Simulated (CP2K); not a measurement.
# A workflow on C2H8SeSi (SMILES C[Se]C[SiH3])

Wanted: a geometry optimisation (GFN2-xTB), then vibrational wavenumbers of C2H8SeSi. 

The results are computed with CP2K 2026.2.

5 further runs of the same task are left out: 2 that didn't finish, 3 set aside as unsound or not needed.

### 1 Starting point

C2H8SeSi has 12 atoms, charge 0, and is taken as a singlet. As SMILES, `C[Se]C[SiH3]`. Geometry: a rough force-field guess. This is one conformer, not always the lowest. The run starts from this shape.

Bond lengths: C1–Se2 1.882 Å, Se2–C3 1.966 Å, C3–Si4 1.902 Å, C1–H5 1.114 Å, C1–H6 1.146 Å, C1–H7 1.123 Å, C3–H8 1.122 Å, C3–H9 1.084 Å, Si4–H10 1.492 Å, Si4–H11 1.513 Å, Si4–H12 1.413 Å. Some angles: C1–Se2–C3 91.7°, Se2–C3–Si4 106.3°, Se2–C1–H5 112.9°, Se2–C1–H6 112.7°, Se2–C1–H7 112.8°, Se2–C3–H8 107.2°, Se2–C3–H9 107.4°, Si4–C3–H8 107.2°, Si4–C3–H9 112.2°, C3–Si4–H10 106.1°.

### 2 A structure relaxation at GFN2-xTB (run 1)

molecule.xyz reads:

```xyz
12

C     -0.315200     2.242900     0.385700
Se     0.681700     0.757600     0.971100
C     -0.204800    -0.423900    -0.326300
Si     0.609400    -2.132300    -0.137500
H     -0.075200     3.174200     0.947800
H     -1.444400     2.099700     0.521100
H     -0.138700     2.485600    -0.696300
H      0.052500    -0.044000    -1.350500
H     -1.260500    -0.443500    -0.079200
H     -0.109000    -3.038500    -1.079600
H      0.279000    -2.634900     1.250700
H      2.002100    -2.098000    -0.373000
```

run.inp reads:

```
&GLOBAL
   PROJECT_NAME run
   RUN_TYPE GEO_OPT
   PRINT_LEVEL LOW
&END
&FORCE_EVAL
   METHOD Quickstep
   &DFT
      &QS
         METHOD XTB
         EPS_DEFAULT 1.0E-10
         &XTB
            GFN_TYPE TBLITE
            &TBLITE
               METHOD GFN2
            &END
            CHECK_ATOMIC_CHARGES F
         &END
      &END
      # cluster boundary conditions
      &POISSON
         PERIODIC NONE
         POISSON_SOLVER ANALYTIC
      &END
      &SCF
         SCF_GUESS ATOMIC
         EPS_SCF 1.0E-07
         MAX_SCF 150
         ADDED_MOS 4
         &DIAGONALIZATION
            ALGORITHM STANDARD
         &END
         &MIXING
            METHOD DIRECT_P_MIXING
            ALPHA 0.4
         &END
         &SMEAR ON
            METHOD FERMI_DIRAC
            ELECTRONIC_TEMPERATURE [K] 300
         &END
      &END
      &PRINT
         &MOMENTS
            PERIODIC F
            REFERENCE COM
            MAX_MOMENT 1
         &END
         &MULLIKEN OFF
         &END
         &HIRSHFELD OFF
         &END
      &END
   &END
   &SUBSYS
      # vacuum box
      &CELL
         ABC 11.4 14.2 10.6
         PERIODIC NONE
      &END
      &TOPOLOGY
         COORD_FILE_NAME molecule.xyz
         COORD_FILE_FORMAT XYZ
         &CENTER_COORDINATES
         &END
      &END
   &END
&END
# ionic moves
&MOTION
   &GEO_OPT
      OPTIMIZER BFGS
      MAX_ITER 100
      MAX_FORCE 1.0E-04
      RMS_FORCE 6.7E-05
   &END
   # extra output
   &PRINT
      &TRAJECTORY
         &EACH
            GEO_OPT 1
         &END
      &END
      &FORCES ON
         &EACH
            GEO_OPT 1
         &END
      &END
      &RESTART OFF
      &END
      &RESTART_HISTORY OFF
      &END
   &END
&END
```

Started as:

```
$ OMP_NUM_THREADS=1 cp2k.psmp -i run.inp > run.out 2>&1
```

Output:

```text
CP2K| version string:                                       CP2K version 2026.2
 CP2K| Input file name                                                   run.inp

 GLOBAL| Basis set file name                                           BASIS_SET
 GLOBAL| Potential file name                                           POTENTIAL
 GLOBAL| Coordinate file name                                       molecule.xyz
 GLOBAL| Method name                                                        CP2K
 GLOBAL| Project name                                                        run
 GLOBAL| Run type                                                        GEO_OPT
 GLOBAL| FFT library                                                       FFTW3
 GLOBAL| Diagonalization library                                       ScaLAPACK
 GLOBAL| Global print level                                                  LOW
 GLOBAL| Total number of message passing processes                             1
 GLOBAL| Number of threads for this process                                    1
 GLOBAL| CPU model name                                                  UNKNOWN

 GENERATE|  Preliminary Number of Bonds generated:                             0
 GENERATE|  Achieved consistency in connectivity generation.

                  #####   #####        #     #   #     #       #
                 #     # #     #      #    ##### #     #   # #####  ####
                 #     # #           #       #   ###   #       #   #    #
                 #     #  #####     #        #   #  #  #   #   #   ######
                 #   # #       #   #         #   #   # #   #   #   #
                 #    #  #     #  #          #   #  #  # # #   #    #   #
                  #### #  #####  #           #   ###   ##  #   #     ###

                                   GFN2-xTB
                                 Version 0.0

 TOTAL NUMBERS AND MAXIMUM NUMBERS

  Total number of            - Atomic kinds:                                   4
                             - Atoms:                                         12
                             - Shell sets:                                    18
                             - Shells:                                        18
                             - Primitive Cartesian functions:                 62
                             - Cartesian basis functions:                     36
                             - Spherical basis functions:                     34

  Maximum angular momentum of the orbital basis functions:                     2

 SCF PARAMETERS         Density guess:                                    ATOMIC
                        --------------------------------------------------------
                        max_scf:                                             150
                        max_scf_history:                                       0
                        max_diis:                                              4
                        --------------------------------------------------------
                        eps_scf:                                        1.00E-07
                        eps_scf_history:                                0.00E+00
                        eps_diis:                                       1.00E-01
                        eps_eigval:                                     1.00E-05
                        --------------------------------------------------------
                        level_shift [a.u.]:                             0.000000
                        added MOs                                        21    0
                        --------------------------------------------------------
                        Mixing method:                           DIRECT_P_MIXING
                        --------------------------------------------------------
                        Smear method:                                FERMI_DIRAC
                        Electronic temperature [K]:                        300.0
                        Electronic temperature [a.u.]:                  9.50E-04
                        Accuracy threshold:                             1.00E-10
                        --------------------------------------------------------
                        No outer SCF

 BFGS| Use rational function optimization for step estimation:                NO
 BFGS| Use model Hessian for initial guess:                                  YES
 BFGS| Restart Hessian:                                                       NO
 BFGS| Trust radius:                                                       0.472

 *******************************************************************************
 ***                     STARTING GEOMETRY OPTIMIZATION                      ***
 ***                                   BFGS                                  ***
 *******************************************************************************

 Extrapolation method: initial_guess

 Number of electrons:                                                         26
 Number of occupied orbitals:                                                 13
 Number of molecular orbitals:                                                34

 Number of orbital functions:                                                 34
 Number of independent orbital functions:                                     34

 SCF WAVEFUNCTION OPTIMIZATION

[... 29 lines left out ...]
  Non-self consistent dispersion energy:                        0.00000117095804
[... 9 lines left out ...]
 TB_DIPOLE| Moment [a.u.]          -0.20868343      -0.43906766      -0.53313511
[... 49 lines left out ...]
  Repulsive potential energy:                                   0.12833840843485
[... 8 lines left out ...]
  Total energy (extrapolated to T->0):                        -13.24194865035133
[... 22 lines left out ...]
 OPT| Convergence limit for maximum step size                       0.0030000000
[... 12 lines left out ...]
 OPT| RMS gradient is converged                                               NO
[... 40 lines left out ...]
  Non-self consistent dispersion energy:                        0.00000077151701
[... 9 lines left out ...]
 TB_DIPOLE| Moment [a.u.]          -0.30155408      -0.48571965      -0.47611329
[... 23 lines left out ...]
 OPT| RMS step size is converged                                              NO
[... 44 lines left out ...]
  Core Hamiltonian energy:                                    -13.39746774160637
[... 8 lines left out ...]
  Total energy:                                               -13.24371067568359
[... 13 lines left out ...]
 OPT| Total energy [hartree]                                      -13.2437106757
[... 21 lines left out ...]
 OPT| Convergence limit for RMS gradient                            0.0000670000
[... 40 lines left out ...]
  Self-consistent dispersion energy:                           -0.00741185522310
[... 9 lines left out ...]
 TB_DIPOLE| Ref. Point [Bohr]      11.08122618      13.57886886      11.08717926
[... 23 lines left out ...]
 OPT| Convergence limit for RMS step size                           0.0015000000
[... 43 lines left out ...]
  *** SCF run converged in    13 steps ***
[... 8 lines left out ...]
  Fermi energy:                                                -0.23949234714174
[... 8 lines left out ...]
 TB_DIPOLE| Derivative [a.u.]       0.00000000       0.00000000       0.00000000
[... 25 lines left out ...]
 OPT| Maximum gradient is converged                                           NO
[... 42 lines left out ...]
  Electrostatic energy:                                         0.02592137269476
[... 9 lines left out ...]
 TB_DIPOLE| Dipole type                                             non-periodic
[... 21 lines left out ...]
 OPT| Maximum step size is converged                                          NO
[... 30 lines left out ...]
  Step     Update method      Time    Convergence         Total energy    Change
[... 23 lines left out ...]
  Electronic entropic energy:                                  -0.00000000000000
[... 8 lines left out ...]
 TB_DIPOLE| Moment [Debye]         -0.76570414      -1.16078199      -1.19528070
[... 25 lines left out ...]
 OPT| Convergence limit for maximum gradient                        0.0001000000
[... 41 lines left out ...]
  Repulsive potential energy:                                   0.13326527448018
[... 8 lines left out ...]
  Total energy (extrapolated to T->0):                        -13.24413662798693
[... 22 lines left out ...]
 OPT| Convergence limit for maximum step size                       0.0030000000
[... 12 lines left out ...]
 OPT| RMS gradient is converged                                               NO
[... 38 lines left out ...]
  Non-self consistent dispersion energy:                       -0.00000007077666
[... 9 lines left out ...]
 TB_DIPOLE| Moment [a.u.]          -0.29721094      -0.46110308      -0.46570828
[... 23 lines left out ...]
 OPT| RMS step size is converged                                              NO
[... 42 lines left out ...]
  Core Hamiltonian energy:                                    -13.39612718040887
[... 8 lines left out ...]
  Total energy:                                               -13.24414317364537
[... 13 lines left out ...]
 OPT| Total energy [hartree]                                      -13.2441431736
[... 21 lines left out ...]
 OPT| Convergence limit for RMS gradient                            0.0000670000
[... 37 lines left out ...]
  Self-consistent dispersion energy:                           -0.00735411037965
[... 9 lines left out ...]
 TB_DIPOLE| Ref. Point [Bohr]      11.06242383      13.60015310      11.07371155
[... 23 lines left out ...]
 OPT| Convergence limit for RMS step size                           0.0015000000
[... 41 lines left out ...]
  *** SCF run converged in    11 steps ***
[... 8 lines left out ...]
  Fermi energy:                                                -0.23730193085428

  Total energy:                                               -13.24414513411667
  Total energy (extrapolated to T->0):                        -13.24414513411667

 TB_DIPOLE| Dipole type                                             non-periodic
 TB_DIPOLE| Ref. Point [Bohr]      11.06209899      13.59938918      11.07298296
 TB_DIPOLE| Moment [a.u.]          -0.29465170      -0.46374795      -0.46564692
 TB_DIPOLE| Moment [Debye]         -0.74892986      -1.17872960      -1.18355629
 TB_DIPOLE| Derivative [a.u.]       0.00000000       0.00000000       0.00000000

 ENERGY| Total FORCE_EVAL ( QS ) energy [hartree]            -13.244145134116673

 OPT| **************************************************************************
 OPT| Step number                                                             12
 OPT| Optimization method                                                   BFGS
 OPT| Total energy [hartree]                                      -13.2441451341
 OPT| Effective energy change [hartree]                            -0.0000006799
 OPT| Predicted energy change [hartree]                            -0.0000004834
 OPT| Scaling factor                                                0.0000000000
 OPT| Step size                                                     0.0020370415
 OPT| Trust radius                                                  0.4724315332
 OPT| Decrease in energy                                                     YES
 OPT| Used time [s]                                                        0.029
 OPT|
 OPT| Maximum step size                                             0.0020370415
 OPT| Convergence limit for maximum step size                       0.0030000000
 OPT| Maximum step size is converged                                         YES
 OPT|
 OPT| RMS step size                                                 0.0010362684
 OPT| Convergence limit for RMS step size                           0.0015000000
 OPT| RMS step size is converged                                             YES
 OPT|
 OPT| Maximum gradient                                              0.0000959928
 OPT| Convergence limit for maximum gradient                        0.0001000000
 OPT| Maximum gradient is converged                                          YES
 OPT|
 OPT| RMS gradient                                                  0.0000377892
 OPT| Convergence limit for RMS gradient                            0.0000670000
 OPT| RMS gradient is converged                                              YES
 OPT| **************************************************************************
 OPT| Estimated peak process memory after this step [MiB]                    141

 *******************************************************************************
 ***                    GEOMETRY OPTIMIZATION COMPLETED                      ***
 *******************************************************************************

 write_final_structure: Optimization converged, writing XYZ file gladly:
  run-FINAL-1_12.xyz

 write_final_structure: Optimization converged, writing CIF file gladly:
  run-FINAL-1_12.cif

 write_final_structure: Done!

                    Reevaluating energy at the minimum

 Extrapolation method: ASPC

 Number of electrons:                                                         26
 Number of occupied orbitals:                                                 13
 Number of molecular orbitals:                                                34

 Number of orbital functions:                                                 34
 Number of independent orbital functions:                                     34

 SCF WAVEFUNCTION OPTIMIZATION

  Step     Update method      Time    Convergence         Total energy    Change
  ------------------------------------------------------------------------------
     1 TBLite/Diag 0.40E+00    0.0     0.00000003       -13.2441451341 -1.32E+01

  *** SCF run converged in     1 steps ***

  Core Hamiltonian energy:                                    -13.39610452521086
  Repulsive potential energy:                                   0.13352086429482
  Electrostatic energy:                                         0.02579238269251
  Self-consistent dispersion energy:                           -0.00735383084138
  Non-self consistent dispersion energy:                       -0.00000002505175
  Correction for halogen bonding:                               0.00000000000000
  Electronic entropic energy:                                  -0.00000000000000
  Fermi energy:                                                -0.23730193297234

  Total energy:                                               -13.24414513411666
  Total energy (extrapolated to T->0):                        -13.24414513411666

 TB_DIPOLE| Dipole type                                             non-periodic
 TB_DIPOLE| Ref. Point [Bohr]      11.06209899      13.59938918      11.07298296
 TB_DIPOLE| Moment [a.u.]          -0.29465168      -0.46374806      -0.46564692
 TB_DIPOLE| Moment [Debye]         -0.74892979      -1.17872987      -1.18355631
 TB_DIPOLE| Derivative [a.u.]       0.00000000       0.00000000       0.00000000

 ENERGY| Total FORCE_EVAL ( QS ) energy [hartree]            -13.244145134116662

 MEMORY| Estimated peak process memory [MiB]                                 141

 -------------------------------------------------------------------------------
 -                                                                             -
 -                                T I M I N G                                  -
 -                                                                             -
 -------------------------------------------------------------------------------
 SUBROUTINE                       CALLS  ASD         SELF TIME        TOTAL TIME
                                MAXIMUM       AVERAGE  MAXIMUM  AVERAGE  MAXIMUM
 CP2K                                 1  1.0    0.002    0.002    0.421    0.421
 cp_geo_opt                           1  2.0    0.000    0.000    0.414    0.414
 geoopt_bfgs                          1  3.0    0.002    0.002    0.414    0.414
 cp_eval_at                          14  4.0    0.002    0.002    0.402    0.402
 qs_forces                           13  5.0    0.001    0.001    0.394    0.394
 qs_energies                         14  5.9    0.001    0.001    0.361    0.361
 scf_env_do_scf                      14  6.9    0.000    0.000    0.293    0.293
 scf_env_do_scf_inner_loop          169  8.0    0.038    0.038    0.292    0.292
 qs_scf_new_mos                     169  9.0    0.001    0.001    0.180    0.180
 cp_dbcsr_plus_fm_fm_t              196 10.9    0.002    0.002    0.103    0.103
 calculate_dm_sparse                183 10.0    0.001    0.001    0.097    0.097
 dbcsr_multiply_generic             251 12.0    0.005    0.005    0.089    0.089
 rebuild_ks_matrix                  182  9.8    0.000    0.000    0.067    0.067
 build_tblite_ks_matrix             182 10.8    0.062    0.062    0.067    0.067
 qs_ks_update_qs_env                169  9.0    0.001    0.001    0.057    0.057
 -------------------------------------------------------------------------------

 -------------------------------------------------------------------------------
```

Run time: 0.62 s. Hardware: 1 thread of Arm Neoverse V2, shared host.

The path in brief:

| step | energy from the first frame kept (eV) | largest force (eV/Å) |
| --- | --- | --- |
| 1 | 0.0000 | 0.9477 |
| 2 | -0.0419 | 0.3463 |
| 3 | -0.0479 | 0.1249 |
| 4 | -0.0519 | 0.0765 |
| 5 | -0.0548 | 0.1545 |
| 6 | -0.0573 | 0.1598 |
| 7 | -0.0590 | 0.0899 |
| 8 | -0.0595 | 0.0208 |
| 9 | -0.0597 | 0.0146 |
| 10 | -0.0597 | 0.0154 |
| 11 | -0.0598 | 0.0079 |
| 12 | -0.0598 | 0.0055 |
| 13 | -0.0598 | 0.0055 |

After the run. Bond lengths: C1–Se2 1.955 Å, Se2–C3 1.960 Å, C3–Si4 1.907 Å, C1–H5 1.086 Å, C1–H6 1.088 Å, C1–H7 1.088 Å, C3–H8 1.091 Å, C3–H9 1.091 Å, Si4–H10 1.465 Å, Si4–H11 1.462 Å, Si4–H12 1.463 Å. Some angles: C1–Se2–C3 97.1°, Se2–C3–Si4 111.5°, Se2–C1–H5 107.7°, Se2–C1–H6 109.2°, Se2–C1–H7 109.2°, Se2–C3–H8 106.9°, Se2–C3–H9 107.0°, Si4–C3–H8 111.3°, Si4–C3–H9 111.3°, C3–Si4–H10 106.0°.

(Part 1 of 2 ends here.)
